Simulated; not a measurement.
**SrO (SMILES [O][Sr]): B3LYP/STO-3G**

What is the vertical ionisation energy of SrO at B3LYP/STO-3G? 

Program for the calculation: unnamed code.

7 further runs of the same task are left out: 7 that didn't finish.

## Step 1: The structure to begin with

SrO has 2 atoms, charge 0, and is taken as a singlet. SMILES: `[O][Sr]`. The shape is that of a PBE0-D4/def2-TZVP optimisation.

Bond lengths: O1–Sr2 1.912 Å.

## Step 2: The energy at B3LYP/STO-3G

run.yaml

```yaml
crystal:
  periodic: [false, false, false]
  atoms:
    - {symbol: O, position_ang: [0.000000, 0.000000, 0.045510]}
    - {symbol: Sr, position_ang: [-0.000000, -0.000000, 1.957660]}
basis:
  gaussian: {orbitals: STO-3G}
hamiltonian: {xc: {name: B3LYP}}
accuracy: high
```

On the command line:

```bash
dft run run.yaml --threads 1 --pin off --max-ram 3480MiB --events-out events.jsonl --progress --plain --runs-dir runs
```

The log of the run:

```text
Warning: RAYON_NUM_THREADS=1 ignored (pool sized by the plan → 1); use --threads N
Functional definition: B3LYP
  name "B3LYP"
  parameter a0 = 0.2
  parameter ax = 0.72
  parameter ac = 0.81
  exchange = (1 - a0 - ax)*slater_x + ax*b88_x + a0*exact_x
  correlation = (1 - ac)*vwn_rpa_c + ac*lyp_c
388 factors; integrals over basis functions are off by at most 1.5e-7 eV
mean field evaluation 1: about -86368.1134 eV, gradient 3.5e1 eV
mean field evaluation 2: about -86165.6913 eV, gradient 1.6e2 eV
mean field evaluation 4: about -86274.9383 eV, gradient 1.7e2 eV
mean field evaluation 8: about -86383.8102 eV, gradient 9.9e-3 eV
mean field evaluation 16: about -86383.8676 eV, gradient 1.4e-8 eV
mean field -86383.86759275 eV, -3174.5485809449 hartree, gradient 1.4e-8 eV, S^2 0.000000; 0 other end points of the search recorded, 0 dependent functions left out
reference -86383.86761610 eV, -3174.5485818031 hartree; 23, 23 occupied and 4, 4 virtual orbitals, 388 factors
Total energy: -86383.86761610 eV, -3174.5485818031 hartree
```

It took 1.7 s on 1 thread of Arm Neoverse V1, shared host; peak memory 0.1 GiB.

## Step 3: The doublet cation, same level

job.yaml

```yaml
crystal:
  periodic: [false, false, false]
  atoms:
    - {symbol: O, position_ang: [0.000000, 0.000000, 0.045510]}
    - {symbol: Sr, position_ang: [-0.000000, -0.000000, 1.957660]}
basis:
  gaussian:
    orbitals: STO-3G
total_charge: 1
magnetization:
  spin_polarized: true
  initial_magnetization: 1
hamiltonian:
  xc: {name: B3LYP}
accuracy: high
```

On the command line:

```bash
dft run job.yaml --threads 1 --pin off --max-ram 3480MiB --events-out events.jsonl --progress --plain --runs-dir runs
```

The log of the run:

```text
Warning: RAYON_NUM_THREADS=1 ignored (pool sized by the plan → 1); use --threads N
Functional definition: B3LYP
  name "B3LYP"
  parameter a0 = 0.2
  parameter ax = 0.72
  parameter ac = 0.81
  exchange = (1 - a0 - ax)*slater_x + ax*b88_x + a0*exact_x
  correlation = (1 - ac)*vwn_rpa_c + ac*lyp_c
388 factors; integrals over basis functions are off by at most 1.5e-7 eV
mean field evaluation 1: about -86373.4591 eV, gradient 2.5e1 eV
mean field evaluation 2: about -86218.4913 eV, gradient 1.0e2 eV
mean field evaluation 4: about -86381.1363 eV, gradient 6.8e-1 eV
mean field evaluation 8: about -86381.1876 eV, gradient 3.5e-2 eV
mean field evaluation 16: about -86381.1876 eV, gradient 7.3e-6 eV
mean field evaluation 32: about -86381.6134 eV, gradient 2.3e-3 eV
mean field evaluation 64: about -86381.6134 eV, gradient 1.8e-8 eV
mean field -86381.61338977 eV, -3174.4657405134 hartree, gradient 1.8e-8 eV, S^2 1.080441; 7 other end points of the search recorded, 0 dependent functions left out
reference -86381.61341322 eV, -3174.4657413753 hartree; 23, 22 occupied and 4, 5 virtual orbitals, 388 factors
Total energy: -86381.61341322 eV, -3174.4657413753 hartree
```

Wall time 11 s (1 thread of Arm Neoverse V1, shared host); peak memory 0.14 GiB.

## Step 4: Results

Level: B3LYP/STO-3G.

| quantity | value |
| --- | --- |
| singlet SrO: total energy | -3174.54858 Eh |
| doublet cation: total energy | -3174.46574 Eh |
| doublet cation: ⟨S²⟩ | 1.080 |
| vertical ionisation energy (to the doublet cation), in doubt | 2.254 eV |

What this shows: Removing an electron at fixed nuclei costs 2.25 eV (217 kJ/mol). This value lies far from the orbital energy or is too small for a neutral ground state: the hole may sit in another orbital, or the first species is not in its lowest state. In a minimal basis such a difference can be off by several eV, whatever the method. Relativity is left out (singlet SrO) although the molecule holds a heavy atom. ⟨S²⟩ (doublet cation) is 1.08 where a pure doublet has 0.75: the reference is spin-contaminated. Relativity is left out (doublet cation) although the molecule holds a heavy atom.
